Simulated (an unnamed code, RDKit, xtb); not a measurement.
# C4H11B2N: which of the isomers drawn lies lowest?

A sample of isomers of C4H11B2N is drawn. Aim: find which of them has the lowest free energy at 298.15 K, then its properties. The sample is small against all isomers, and the most stable one of this formula need not be in it.

Plan: many cheap relaxations first (GFN2-xTB), then density-functional screening, relaxation at B3LYP/def2-SVP, vibrations (at GFN2-xTB) and a final energy. The numbers are computed, not measured.

## (1) Drawing up candidates

Isomers were taken from a list of plausible structures; this is a sample, not all of them. That gives 14 candidates.

```tsv
label	SMILES	spin
c055	BCB(C=C)NC	singlet
c090	CB1CCB(C)N1	singlet
c163	BNB(C)C1CC1	singlet
c274	BCNBC1CC1	singlet
c289	NBB1CCCC1	singlet
c359	BNB(C)CC=C	singlet
c493	BNB/C=C\CC	singlet
c508	BN(BC=C)CC	singlet
c513	BNB/C=C/CC	singlet
c533	BNBC1CCC1	singlet
c580	BN(B)C1CCC1	singlet
c814	CBNB/C=C\C	singlet
c825	BN(C)BCC=C	singlet
c962	CBNB/C=C/C	singlet
```

Candidates are built by distance geometry, with a force field where one applies, in up to four conformers (letters a to d).

## (2) First filter: tight binding

All 50 starts are relaxed the same way. One of them, c962a (taken from a list of plausible isomers, embedded by distance geometry and UFF), in full:

Contents of start.xyz:

```xyz
18
c962a
C     -2.667577    -1.890328     1.462532
C      0.309130    -0.148996    -0.431389
C      1.366561    -0.060442    -1.183290
C      1.252728    -0.333523    -2.648332
B     -1.321261    -1.428675     2.124574
B      0.413014     0.090957     1.140817
N     -0.902486     0.046110     1.952158
H     -2.812721    -2.963128     1.684769
H     -3.544610    -1.314151     1.918869
H     -2.671568    -1.703540     0.397953
H     -0.664623    -2.151413     2.710082
H     -1.575708     0.613084     1.502691
H      1.462215     0.349476     1.651492
H     -0.690569    -0.330874    -0.882467
H      2.318478     0.107683    -0.779469
H      2.313089    -0.269238    -3.152901
H      0.651385     0.420878    -3.120588
H      0.838806    -1.326505    -2.876474
```

The run is started by

```
$ xtb start.xyz --gfn 2 --opt
```

The program printed, shortened:

```text
* xtb version 6.7.1
[...]
          :  # basis functions                  39          :
[...]
          :  # electrons                        38          :
[...]
          :  Hamiltonian                  GFN2-xTB          :
[...]
          :  net charge                          0          :
          :  unpaired electrons                  0          :
[...]
   *** convergence criteria satisfied after 12 iterations ***
[...]
   *** GEOMETRY OPTIMIZATION CONVERGED AFTER 48 ITERATIONS ***
[...]
   *** convergence criteria satisfied after 3 iterations ***
[...]
         ::                     SUMMARY                     ::
         :::::::::::::::::::::::::::::::::::::::::::::::::::::
         :: total energy             -19.585731792812 Eh    ::
         :: gradient norm              0.000402029726 Eh/a0 ::
         :: HOMO-LUMO gap              3.865254454253 eV    ::
         ::.................................................::
         :: SCC energy               -19.892981286860 Eh    ::
         :: -> isotropic ES            0.049715331178 Eh    ::
         :: -> anisotropic ES          0.010465241507 Eh    ::
         :: -> anisotropic XC          0.010317986192 Eh    ::
         :: -> dispersion             -0.009290560399 Eh    ::
         :: repulsion energy           0.307249494049 Eh    ::
         :: add. restraining           0.000000000000 Eh    ::
         :: total charge               0.000000000000 e     ::
         :::::::::::::::::::::::::::::::::::::::::::::::::::::
[...]
        19        2.0000           -0.3907911             -10.6340 (HOMO)
        20                         -0.2487456              -6.7687 (LUMO)
[...]
     #   Z          covCN         q      C6AA      α(0)
     1   6          3.673    -0.191    24.528     7.098
     2   6          2.811    -0.131    31.322     9.169
     3   6          2.886    -0.019    28.488     8.750
     4   6          3.754    -0.104    22.548     6.771
     5   5          2.682     0.254    17.734     7.075
     6   5          2.688     0.243    17.867     7.099
     7   7          2.540    -0.272    27.068     7.727
     8   1          0.925     0.034     2.529     2.487
     9   1          0.925     0.035     2.522     2.484
    10   1          0.925     0.018     2.765     2.601
    11   1          0.938    -0.102     5.612     3.704
    12   1          0.860     0.159     1.345     1.816
    13   1          0.939    -0.101     5.605     3.701
    14   1          0.925     0.016     2.787     2.611
[...]
molecular dipole:
                 x           y           z       tot (Debye)
 q only:       -0.043       0.122      -0.447
   full:       -0.283       0.172      -0.703       1.976
molecular quadrupole (traceless):
[...]
          | TOTAL ENERGY              -19.585731792812 Eh   |
          | GRADIENT NORM               0.000402029726 Eh/α |
          | HOMO-LUMO GAP               3.865254454253 eV   |
           -------------------------------------------------
[...]
```

## (3) What the search left

50 of the 50 relaxations converged; 10 ended on a minimum already found. 40 distinct structures remain, the lowest 22 here:

```tsv
label	start	SMILES after	spin	energy (kcal/mol)
c090a	drawn	CB1CCB(C)N1	singlet	0.0
c580b	drawn	BN(B)C1CCC1	singlet	1.9
c580a	drawn	BN(B)C1CCC1	singlet	2.2
c533c	drawn	BNBC1CCC1	singlet	7.2
c533d	drawn	BNBC1CCC1	singlet	7.9
c533a	drawn	BNBC1CCC1	singlet	8.5
c513b	drawn	BNB/C=C/CC	singlet	13.9
c163d	drawn	BNB(C)C1CC1	singlet	14.2
c163b	drawn	BNB(C)C1CC1	singlet	14.3
c513c	drawn	BNB/C=C/CC	singlet	14.5
c513a	drawn	BNB/C=C/CC	singlet	15.0
c493a	drawn	BNB/C=C\CC	singlet	15.2
c493d	drawn	BNB/C=C\CC	singlet	15.3
c962a	drawn	CBNB/C=C/C	singlet	15.5
c163a	drawn	BNB(C)C1CC1	singlet	15.9
c493c	drawn	BNB/C=C\CC	singlet	16.6
c493b	drawn	BNB/C=C\CC	singlet	16.7
c962c	drawn	CBNB/C=C/C	singlet	16.8
c814c	drawn	CBNB/C=C\C	singlet	16.9
c962b	drawn	CBNB/C=C/C	singlet	18.0
c814b	drawn	CBNB/C=C\C	singlet	18.1
c814a	drawn	CBNB/C=C\C	singlet	19.8
```

## (4) Screening with a density functional

A choice of the minima (the low ones first, few conformers of a pattern, up to a cap) and the lowest that fell apart get a single point at r2SCAN-D4/def2-SVP on the tight-binding geometry, and one at HF/STO-3G for comparison. The lowest singlets are also tried as triplets at the same geometry (label ending in t). Within 30 kcal/mol but not screened, among others: c533a, c513a, c163a, c493c, c493b, c962b, c814a, c508d, c508c, c359d and 6 more. The first, c090a:

Contents of input.yaml:

```yaml
crystal:
  periodic: [false, false, false]
  atoms:
    - {symbol: C, position_ang: [-1.930056, 1.520943, -0.252086]}
    - {symbol: C, position_ang: [0.721146, 1.530909, 0.766488]}
    - {symbol: C, position_ang: [1.800260, 0.420736, 0.812773]}
    - {symbol: C, position_ang: [1.760696, -2.266670, -0.104108]}
    - {symbol: B, position_ang: [-0.528401, 0.859858, 0.053440]}
    - {symbol: B, position_ang: [1.125210, -0.837827, 0.120049]}
    - {symbol: N, position_ang: [-0.186145, -0.474655, -0.268473]}
    - {symbol: H, position_ang: [-2.572059, 0.901622, -0.875059]}
    - {symbol: H, position_ang: [-1.819276, 2.484580, -0.744756]}
    - {symbol: H, position_ang: [-2.467537, 1.714677, 0.675170]}
    - {symbol: H, position_ang: [1.089324, 2.405491, 0.226894]}
    - {symbol: H, position_ang: [0.487523, 1.886508, 1.771674]}
    - {symbol: H, position_ang: [2.103836, 0.218564, 1.841614]}
    - {symbol: H, position_ang: [2.708546, 0.742316, 0.299745]}
    - {symbol: H, position_ang: [1.146586, -2.919636, -0.720723]}
    - {symbol: H, position_ang: [2.742237, -2.198463, -0.568236]}
    - {symbol: H, position_ang: [1.910840, -2.769500, 0.850158]}
    - {symbol: H, position_ang: [-0.819227, -1.110838, -0.733462]}
basis:
  gaussian: {orbitals: def2-SVP}
hamiltonian: {xc: r2scan, dispersion: d4}
scf: {lower_state_search: off}
```

The run is started by

```
$ dft run input.yaml --threads 4 --pin off --max-ram 7830MiB --events-out events.jsonl --progress --plain --runs-dir runs
```

The program printed, shortened:

```text
Warning: RAYON_NUM_THREADS=4 ignored (pool sized by the plan → 4); use --threads N
Functional definition: r2SCAN
  name "r2SCAN"
[...]
1750 factors; their error is unknown
[...]
mean field -7163.46014136 eV, -263.2523046273 hartree, gradient 6.7e-6 eV, S^2 0.000000; 0 other end points of the search recorded, 0 dependent functions left out
reference -7163.46015396 eV, -263.2523050905 hartree; 26, 26 occupied and 127, 127 virtual orbitals, 1750 factors
Total energy: -7163.56420192 eV, -263.2561287822 hartree
Checks for a lower state left out: stability, starts, cluster_reference, orbital_swaps, neighbouring_geometries, increment
```

It took 2 s on 4 threads of Arm Neoverse V1, shared host; peak memory 0.2 GiB.

Relative energies in kcal/mol, each column from its lowest structure that stays in one piece:

```tsv
label	SMILES	spin	GFN2-xTB	HF/STO-3G	r2SCAN-D4/def2-SVP
c090a	CB1CCB(C)N1	singlet	0.0	0.0	0.0
c962a	CBNB/C=C/C	singlet	15.5	55.8	35.0
c962c	CBNB/C=C/C	singlet	16.8	57.2	35.8
c814c	CBNB/C=C\C	singlet	16.9	57.9	36.7
c814b	CBNB/C=C\C	singlet	18.1	59.4	37.3
c163b	BNB(C)C1CC1	singlet	14.3	57.4	43.1
c163d	BNB(C)C1CC1	singlet	14.2	57.6	43.8
c513b	BNB/C=C/CC	singlet	13.9	65.8	48.1
c493a	BNB/C=C\CC	singlet	15.2	68.0	49.7
c493d	BNB/C=C\CC	singlet	15.3	68.1	49.9
c513c	BNB/C=C/CC	singlet	14.5	67.2	50.0
c533c	BNBC1CCC1	singlet	7.2	52.6	58.6
c533d	BNBC1CCC1	singlet	7.9	52.7	59.7
c825d	BN(C)BCC=C	singlet	20.1	79.4	64.1
c580a	BN(B)C1CCC1	singlet	2.2	62.8	73.5
c580b	BN(B)C1CCC1	singlet	1.9	61.9	73.8
c962at	CBNB/C=C/C	triplet	–	–	118.9
c090at	CB1CCB(C)N1	triplet	–	–	129.1
```

Measured from c090a, GFN2-xTB misplaces c580b by 72 kcal/mol against r2SCAN-D4/def2-SVP, so minima dropped on its energies alone could hide the lowest isomer.

## (5) Relaxing the best candidates

3 candidates are relaxed at B3LYP/def2-SVP (chosen among the lowest in one piece, one conformer a pattern). The first, c090a:

input.yaml, as its differences from that of step 4:

```diff
@@ -1 +1,4 @@
+basis:
+  gaussian:
+    orbitals: def2-SVP
 crystal:
@@ -21,5 +24,7 @@
     - {symbol: H, position_ang: [-0.819227, -1.110838, -0.733462]}
-basis:
-  gaussian: {orbitals: def2-SVP}
-hamiltonian: {xc: r2scan, dispersion: d4}
-scf: {lower_state_search: off}
+hamiltonian:
+  xc: {name: B3LYP}
+scf:
+  lower_state_search: "off"
+relax:
+  f_tol: 0.006
```

The run is started by

```
$ dft run input.yaml --threads 4 --pin off --max-ram 7830MiB --events-out events.jsonl --progress --plain --runs-dir runs
```

The program printed, shortened:

```text
Warning: RAYON_NUM_THREADS=4 ignored (pool sized by the plan → 4); use --threads N
[...]
Functional definition: B3LYP
  name "B3LYP"
[...]
1762 factors; integrals over basis functions are off by at most 2.7e-4 eV
[...]
mean field -7168.37270117 eV, -263.4328378706 hartree, gradient 3.2e-6 eV, S^2 0.000000; 0 other end points of the search recorded, 0 dependent functions left out
[...]
reference -7168.37298241 eV, -263.4328482057 hartree; 26, 26 occupied and 127, 127 virtual orbitals, 1762 factors
relax step   1: F+E_penalty+E_count = -7168.37270117 eV  Δ(F+E_penalty+E_count) = +0.000e0 eV  max|allowed force component| = 8.442e-1 eV/Å  Δτ_max = 0.0000 Å  (14 SCF iters, accepted)
[...]
relax step   4: F+E_penalty+E_count = -7168.44661769 eV  Δ(F+E_penalty+E_count) = -1.678e-4 eV  max|allowed force component| = 1.528e-2 eV/Å  Δτ_max = 0.0067 Å  (13 SCF iters, accepted)
[...]
Atom 9 at    -2.411387     1.887259     0.667512 Å, force     0.000546    -0.000527    -0.000956 eV/Å
Atom 10 at     1.045856     2.424680     0.262488 Å, force     0.000029     0.000137    -0.000581 eV/Å
Atom 11 at     0.420529     1.879192     1.801015 Å, force     0.000245     0.000134    -0.000147 eV/Å
Atom 12 at     2.095618     0.153151     1.871465 Å, force     0.000393     0.000623     0.000119 eV/Å
Atom 13 at     2.724596     0.701950     0.335606 Å, force    -0.000002    -0.000450    -0.000766 eV/Å
Atom 14 at     1.134890    -2.990931    -0.640565 Å, force     0.000443     0.000167     0.000270 eV/Å
Atom 15 at     2.716347    -2.165957    -0.696389 Å, force    -0.001063    -0.000204     0.000277 eV/Å
Atom 16 at     2.081990    -2.718662     0.847055 Å, force    -0.000276    -0.000031    -0.000969 eV/Å
Atom 17 at    -0.829525    -1.121977    -0.769886 Å, force    -0.001410    -0.000696     0.000128 eV/Å
Dipole moment:    -0.112789    -0.113303    -0.085651 e Å
Checks for a lower state left out: stability, starts, cluster_reference, orbital_swaps, neighbouring_geometries, increment
```

Wall time 35 s (4 threads of Arm Neoverse V1, shared host); peak memory 0.41 GiB.

Energy change by step (eV): 0.0000, -0.0677, -0.0737, -0.0739, -0.0741, -0.0742, -0.0743, -0.0743, -0.0744, -0.0744, -0.0745, -0.0745, -0.0745, -0.0745.

After the run. Some bond lengths: C2–C3 1.557 Å, C1–B5 1.576 Å, C2–B5 1.590 Å, C3–B6 1.590 Å, C4–B6 1.576 Å, B5–N7 1.436 Å, B6–N7 1.436 Å, C1–H8 1.102 Å, C1–H9 1.105 Å, C1–H10 1.105 Å, C2–H11 1.106 Å, C2–H12 1.106 Å, C3–H13 1.106 Å, C3–H14 1.106 Å, C4–H15 1.102 Å, C4–H16 1.105 Å. Some angles: C2–C3–B6 105.3°, C3–C2–B5 105.3°, C1–B5–C2 127.3°, C1–B5–N7 124.6°, C2–B5–N7 108.1°, C3–B6–C4 127.3°, C3–B6–N7 108.1°, C4–B6–N7 124.6°, B5–N7–B6 113.2°, C2–C3–H13 112.6°.

## (6) Ranking at B3LYP/def2-SVP

```tsv
label	spin	r2SCAN-D4/def2-SVP (kcal/mol)	B3LYP/def2-SVP, relaxed (kcal/mol)	time
c090a	singlet	0.0	0.0	35 s
c962a	singlet	35.0	28.0	19 s
c814c	singlet	36.7	29.9	26 s
```

c090a: Some bond lengths: C2–C3 1.557 Å, C1–B5 1.576 Å, C2–B5 1.590 Å, C3–B6 1.590 Å, C4–B6 1.576 Å, B5–N7 1.436 Å, B6–N7 1.436 Å, C1–H8 1.102 Å, C1–H9 1.105 Å, C1–H10 1.105 Å, C2–H11 1.106 Å, C2–H12 1.106 Å, C3–H13 1.106 Å, C3–H14 1.106 Å, C4–H15 1.102 Å, C4–H16 1.105 Å. Some angles: C2–C3–B6 105.3°, C3–C2–B5 105.3°, C1–B5–C2 127.3°, C1–B5–N7 124.6°, C2–B5–N7 108.1°, C3–B6–C4 127.3°, C3–B6–N7 108.1°, C4–B6–N7 124.6°, B5–N7–B6 113.2°, C2–C3–H13 112.6°.

c962a: Some bond lengths: C2–C3 1.350 Å, C3–C4 1.497 Å, C1–B5 1.574 Å, C2–B6 1.548 Å, B5–N7 1.424 Å, B6–N7 1.431 Å, C1–H8 1.105 Å, C1–H9 1.105 Å, C1–H10 1.103 Å, B5–H11 1.210 Å, N7–H12 1.020 Å, B6–H13 1.209 Å, C2–H14 1.102 Å, C3–H15 1.099 Å, C4–H16 1.105 Å, C4–H17 1.101 Å. Some angles: C2–C3–C4 126.7°, C3–C2–B6 122.3°, C1–B5–N7 122.7°, C2–B6–N7 121.9°, B5–N7–B6 127.8°, C2–C3–H15 117.8°, C4–C3–H15 115.6°, C3–C2–H14 116.9°, B6–C2–H14 120.8°, C3–C4–H16 110.8°.

c814c: Some bond lengths: C2–C3 1.353 Å, C3–C4 1.498 Å, C1–B5 1.574 Å, C2–B6 1.551 Å, B5–N7 1.424 Å, B6–N7 1.431 Å, C1–H8 1.105 Å, C1–H9 1.105 Å, C1–H10 1.103 Å, B5–H11 1.210 Å, N7–H12 1.020 Å, B6–H13 1.206 Å, C2–H14 1.101 Å, C3–H15 1.100 Å, C4–H16 1.105 Å, C4–H17 1.105 Å. Some angles: C2–C3–C4 127.8°, C3–C2–B6 126.8°, C1–B5–N7 122.7°, C2–B6–N7 120.3°, B5–N7–B6 127.9°, C2–C3–H15 118.1°, C4–C3–H15 114.1°, C3–C2–H14 115.2°, B6–C2–H14 118.0°, C3–C4–H16 110.3°.

## (7) Vibrations and thermal terms

The lowest few in one piece go on as finalists. In this search the thermal terms come from GFN2-xTB at its own nearest minimum. The first, c090a:

Contents of start.xyz:

```xyz
18
c090a
C     -1.930580     1.541376    -0.265381
C      0.701195     1.518309     0.794095
C      1.786721     0.402935     0.839396
C      1.781522    -2.268406    -0.116279
B     -0.544217     0.862463     0.054526
B      1.127692    -0.853891     0.122329
N     -0.198899    -0.488463    -0.286983
H     -2.647832     0.893738    -0.795633
H     -1.781013     2.451850    -0.873269
H     -2.411387     1.887259     0.667512
H      1.045856     2.424680     0.262488
H      0.420529     1.879192     1.801015
H      2.095618     0.153151     1.871465
H      2.724596     0.701950     0.335606
H      1.134890    -2.990931    -0.640565
H      2.716347    -2.165957    -0.696389
H      2.081990    -2.718662     0.847055
H     -0.829525    -1.121977    -0.769886
```

The run is started by

```
$ xtb start.xyz --gfn 2 --ohess tight
```

The program printed, shortened:

```text
* xtb version 6.7.1
[...]
          :  # basis functions                  39          :
[...]
          :  # electrons                        38          :
[...]
          :  Hamiltonian                  GFN2-xTB          :
[...]
          :  net charge                          0          :
          :  unpaired electrons                  0          :
[...]
   *** convergence criteria satisfied after 10 iterations ***
[...]
   *** GEOMETRY OPTIMIZATION CONVERGED AFTER 7 ITERATIONS ***
[...]
   *** convergence criteria satisfied after 3 iterations ***
[...]
         ::                     SUMMARY                     ::
         :::::::::::::::::::::::::::::::::::::::::::::::::::::
         :: total energy             -19.610508918122 Eh    ::
         :: gradient norm              0.000054771841 Eh/a0 ::
         :: HOMO-LUMO gap              4.541789640966 eV    ::
         ::.................................................::
         :: SCC energy               -19.893483959578 Eh    ::
         :: -> isotropic ES            0.052472589070 Eh    ::
         :: -> anisotropic ES          0.008682982824 Eh    ::
         :: -> anisotropic XC          0.008664517790 Eh    ::
         :: -> dispersion             -0.010097448599 Eh    ::
         :: repulsion energy           0.282975041456 Eh    ::
         :: add. restraining           0.000000000000 Eh    ::
         :: total charge              -0.000000000000 e     ::
         :::::::::::::::::::::::::::::::::::::::::::::::::::::
[...]
        19        2.0000           -0.3738558             -10.1731 (HOMO)
        20                         -0.2069480              -5.6313 (LUMO)
[...]
molecular dipole:
                 x           y           z       tot (Debye)
 q only:       -0.172      -0.173      -0.131
   full:       -0.226      -0.227      -0.171       0.923
molecular quadrupole (traceless):
[...]
          | TOTAL ENERGY              -19.610508918122 Eh   |
          | TOTAL ENTHALPY            -19.450169484589 Eh   |
          | TOTAL FREE ENERGY         -19.489606538299 Eh   |
          | GRADIENT NORM               0.000054737429 Eh/α |
[...]
```

## (8) Zero-point energy and free-energy terms

As xtb prints them, at 298.15 K, with its own treatment of low modes:

```tsv
label	SMILES	spin	lowest mode (cm⁻¹)	zero-point (kcal/mol)	G − E (kcal/mol)
c090a	CB1CCB(C)N1	singlet	26i	95.3	75.9
c962a	CBNB/C=C/C	singlet	49	92.8	71.0
c814c	CBNB/C=C\C	singlet	30	93.0	71.2
```

c090a keeps an imaginary mode, a small one that points to a nearly free motion; the harmonic terms are rough for it.

## (9) Last filter: a higher level

Single points at CCSD(T)/def2-SVP + MP2/def2-TZVPP - MP2/def2-SVP on the refined geometries decide the order.

c090a, CCSD(T)/def2-SVP:

Contents of input.yaml:

```yaml
crystal:
  periodic: [false, false, false]
  atoms:
    - {symbol: C, position_ang: [-1.930580, 1.541376, -0.265381]}
    - {symbol: C, position_ang: [0.701195, 1.518309, 0.794095]}
    - {symbol: C, position_ang: [1.786721, 0.402935, 0.839396]}
    - {symbol: C, position_ang: [1.781522, -2.268406, -0.116279]}
    - {symbol: B, position_ang: [-0.544217, 0.862463, 0.054526]}
    - {symbol: B, position_ang: [1.127692, -0.853891, 0.122329]}
    - {symbol: "N", position_ang: [-0.198899, -0.488463, -0.286983]}
    - {symbol: H, position_ang: [-2.647832, 0.893738, -0.795633]}
    - {symbol: H, position_ang: [-1.781013, 2.451850, -0.873269]}
    - {symbol: H, position_ang: [-2.411387, 1.887259, 0.667512]}
    - {symbol: H, position_ang: [1.045856, 2.424680, 0.262488]}
    - {symbol: H, position_ang: [0.420529, 1.879192, 1.801015]}
    - {symbol: H, position_ang: [2.095618, 0.153151, 1.871465]}
    - {symbol: H, position_ang: [2.724596, 0.701950, 0.335606]}
    - {symbol: H, position_ang: [1.134890, -2.990931, -0.640565]}
    - {symbol: H, position_ang: [2.716347, -2.165957, -0.696389]}
    - {symbol: H, position_ang: [2.081990, -2.718662, 0.847055]}
    - {symbol: H, position_ang: [-0.829525, -1.121977, -0.769886]}
basis:
  gaussian:
    orbitals: def2-SVP
correlation:
  method: ccsd_t
  frozen_orbitals: {"N": 1, B: 1, C: 1, H: 0}
```

The run is started by

```
$ dft run input.yaml --threads 4 --pin off --max-ram 7830MiB --events-out events.jsonl --progress --plain --runs-dir runs
```

The program printed, shortened:

```text
Warning: RAYON_NUM_THREADS=4 ignored (pool sized by the plan → 4); use --threads N
Functional definition: HF
  name "HF"
[...]
1592 factors; integrals over basis functions are off by at most 1.1e-3 eV
[...]
mean field -7119.23557692 eV, -261.6270818606 hartree, gradient 5.5e-6 eV, S^2 0.000000; 0 other end points of the search recorded, 0 dependent functions left out
7 core orbitals not correlated: weight in the atoms' cores, before any rotation towards them, 1.000 or more for the frozen orbitals, at most 0.000 for the correlated occupied ones
reference -7119.23557692 eV, -261.6270818606 hartree; 19, 19 occupied and 127, 127 virtual orbitals, 1592 factors
second order -24.30627305 eV of doubles, -0.00000000 eV of singles
cycle   1  -25.65737489 eV  change    -1.4e0 eV  update   1.0e-1
[...]
cycle   8  -26.40183651 eV  change    7.1e-6 eV  update   3.1e-5
perturbative correction -0.84252066 eV, -0.0309620633 hartree
Total energy: -7146.47993409 eV, -262.6282935197 hartree
```

Wall time 36 s (4 threads of Arm Neoverse V1, shared host); peak memory 1.5 GiB.

[end of part 1 of 2]
